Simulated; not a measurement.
# CH5AlOSi: rigid torsion scan in Python

Aim: a rigid torsion scan, for CH5AlOSi, run from a script. SMILES: [AlH2][CH]1O[SiH2]1.

All numbers are computed with an electronic-structure code through its Python package. The levels of theory stand in the script.

## 1. Starting point

Bond lengths: Al1–C2 1.925 Å, C2–O3 1.372 Å, C2–Si4 1.826 Å, O3–Si4 1.730 Å, Al1–H5 1.649 Å, Al1–H6 1.628 Å, C2–H7 1.137 Å, Si4–H8 1.500 Å, Si4–H9 1.421 Å. Angles (14 of 16 angles, heavy atoms first): Al1–C2–O3 110.1°, Al1–C2–Si4 116.6°, O3–C2–Si4 63.7°, C2–O3–Si4 71.1°, C2–Si4–O3 45.3°, Al1–C2–H7 124.4°, O3–C2–H7 111.7°, Si4–C2–H7 114.1°, C2–Al1–H5 121.0°, C2–Al1–H6 122.5°, C2–Si4–H8 115.4°, C2–Si4–H9 120.5°, O3–Si4–H8 105.1°, O3–Si4–H9 114.0°.

The script holds or builds the structure itself.

## 2. The code

Contents of torsion_ch5alosi.py:

```python
import dft as az
from ase import Atoms

config = {
    "basis": "def2-SVP",
    "xc": "pbe0",
    "fmax": 0.02,
    "method": "mp2",
}


def main() -> None:
    atoms = Atoms(["Al", "C", "O", "Si", "H", "H", "H", "H", "H"], positions=[
        (-1.0591, 1.27, 0.1813),
        (0.625, 0.3415, 0.2608),
        (1.0183, -0.0323, -0.999),
        (0.5902, -1.4477, -0.101),
        (-1.8151, 1.5354, -1.2603),
        (-1.8072, 1.8423, 1.5092),
        (1.5089, 0.6686, 0.8969),
        (-0.6688, -1.9505, -0.7421),
        (1.6963, -2.2736, 0.2371),
    ])

    first = (
        az.Crystal.molecule_from_ase(atoms).calculation()
        .basis(gaussian=config["basis"])
        .functional(config["xc"])
        .relax(force_tolerance=config["fmax"], max_steps=80)
    )
    atoms.positions = first.run(threads=1).report["positions_ang"]

    start = atoms.get_dihedral(2, 1, 0, 4)
    energies = {}
    for turn in range(0, 360, 30):
        turned = atoms.copy()
        turned.set_dihedral(2, 1, 0, 4, start + turn, indices=[0, 4, 5])
        calculation = (
            az.Crystal.molecule_from_ase(turned).calculation()
            .basis(gaussian=config["basis"])
            .correlation(config["method"])
        )
        energies[round((start + turn) % 360)] = calculation.run(threads=1).report["free_energy_ev"]
    floor = min(energies.values())
    print("dihedral O2-C1-Al0-H4 (deg)   E - E(min) (kJ/mol)")
    for angle, e in sorted(energies.items()):
        print(f"{angle:8d} {96.485332 * (e - floor):14.3f}  " + "#" * int(30 * (e - floor) / max(max(energies.values()) - floor, 1e-9)))


if __name__ == "__main__":
    main()
```

## 3. The input behind the calls

The engine receives this input (first run):

```yaml
crystal:
  periodic: [false, false, false]
  atoms:
    - { symbol: Al, position_ang: [-1.0591, 1.27, 0.1813] }
    - { symbol: C, position_ang: [0.625, 0.3415, 0.2608] }
    - { symbol: O, position_ang: [1.0183, -0.0323, -0.999] }
    - { symbol: Si, position_ang: [0.5902, -1.4477, -0.101] }
    - { symbol: H, position_ang: [-1.8151, 1.5354, -1.2603] }
    - { symbol: H, position_ang: [-1.8072, 1.8423, 1.5092] }
    - { symbol: H, position_ang: [1.5089, 0.6686, 0.8969] }
    - { symbol: H, position_ang: [-0.6688, -1.9505, -0.7421] }
    - { symbol: H, position_ang: [1.6963, -2.2736, 0.2371] }
basis:
  gaussian:
    orbitals: def2-SVP
hamiltonian:
  xc: pbe0
relax:
  f_tol: 0.02
  max_steps: 80
```

## 4. Running it

Started as:

```bash
> python torsion_ch5alosi.py
```

Log:

```text
dihedral O2-C1-Al0-H4 (deg)   E - E(min) (kJ/mol)
      15          0.000
      45          5.161  #######
      75         16.446  ######################
     105         21.919  ##############################
     135         16.116  ######################
     165          6.480  ########
     195          2.016  ##
     225          6.619  #########
     255         16.759  ######################
     285         21.706  #############################
     315         15.567  #####################
     345          5.062  ######
```

It took 43 s on 1 thread of Arm Neoverse V1, shared host; peak memory 0.25 GiB.

Lines on the test bed's own set-up are left out of the output.

## 5. Path of the relaxation of run 0

Relaxation path:

```
step  E - E(step 1) (eV)  largest force component (eV/Å)
   1              0.0000                          2.3960
   2             -0.3157                          1.5575
   3             -0.3934                          0.5817
   4             -0.4043                          0.4655
   5             -0.4206                          0.0665
   6             -0.4213                          0.0575
   7             -0.4221                          0.0101
```

Step 1 is the start.

Before: Bond lengths: Al1–C2 1.925 Å, C2–O3 1.372 Å, C2–Si4 1.826 Å, O3–Si4 1.730 Å, Al1–H5 1.649 Å, Al1–H6 1.628 Å, C2–H7 1.137 Å, Si4–H8 1.500 Å, Si4–H9 1.421 Å. Angles (14 of 16 angles, heavy atoms first): Al1–C2–O3 110.1°, Al1–C2–Si4 116.6°, O3–C2–Si4 63.7°, C2–O3–Si4 71.1°, C2–Si4–O3 45.3°, Al1–C2–H7 124.4°, O3–C2–H7 111.7°, Si4–C2–H7 114.1°, C2–Al1–H5 121.0°, C2–Al1–H6 122.5°, C2–Si4–H8 115.4°, C2–Si4–H9 120.5°, O3–Si4–H8 105.1°, O3–Si4–H9 114.0°.

After: Bond lengths: Al1–C2 1.945 Å, C2–O3 1.480 Å, C2–Si4 1.845 Å, O3–Si4 1.680 Å, Al1–H5 1.589 Å, Al1–H6 1.591 Å, C2–H7 1.104 Å, Si4–H8 1.484 Å, Si4–H9 1.483 Å. Angles (14 of 16 angles, heavy atoms first): Al1–C2–O3 118.9°, Al1–C2–Si4 118.5°, O3–C2–Si4 59.5°, C2–O3–Si4 71.1°, C2–Si4–O3 49.4°, Al1–C2–H7 120.8°, O3–C2–H7 111.9°, Si4–C2–H7 112.1°, C2–Al1–H5 119.4°, C2–Al1–H6 118.6°, C2–Si4–H8 122.3°, C2–Si4–H9 120.8°, O3–Si4–H8 116.8°, O3–Si4–H9 117.2°.

Run 0 is this relaxation; the runs after it count from 1.

## 6. The engine's runs

One row for each of the 12 runs:

| run | turn (°) | energy from run 1 (eV) | iterations in all | CPU time (s) |
| --- | --- | --- | --- | --- |
| 1 | 0 | 0.0000 | 11 | 1.1 |
| 2 | 30 | 0.0535 | 11 | 1.1 |
| 3 | 60 | 0.1704 | 11 | 1.1 |
| 4 | 90 | 0.2272 | 11 | 1.1 |
| 5 | 120 | 0.1670 | 11 | 1.1 |
| 6 | 150 | 0.0672 | 11 | 1.1 |
| 7 | 180 | 0.0209 | 11 | 1.1 |
| 8 | 210 | 0.0686 | 11 | 1.1 |
| 9 | 240 | 0.1737 | 11 | 1.1 |
| 10 | 270 | 0.2250 | 11 | 1.1 |
| 11 | 300 | 0.1613 | 11 | 1.1 |
| 12 | 330 | 0.0525 | 11 | 1.1 |

## 7. What came out

```
              quantity     value
         runs compared        12
       range of energy  0.227 eV
lowest point, turn (°)         0
```

The lowest point lies at a turn of 0°, the highest 0.227 eV (21.9 kJ/mol) above it at 90°. The grid can miss the true lowest and highest points, and the rest of the molecule is held rigid. Run 0: After 6 moves the largest shift is 0.264 Å, of atom 5 (H). The scan is rigid and the energies are electronic, in a modest basis. With rigid groups the curve can differ much from the relaxed path, the start wasn't checked as a minimum of this torsion, and equivalent turns needn't return to the same energy. The start is relaxed with a density functional and scanned with the wavefunction method, so it isn't exactly that method's minimum.
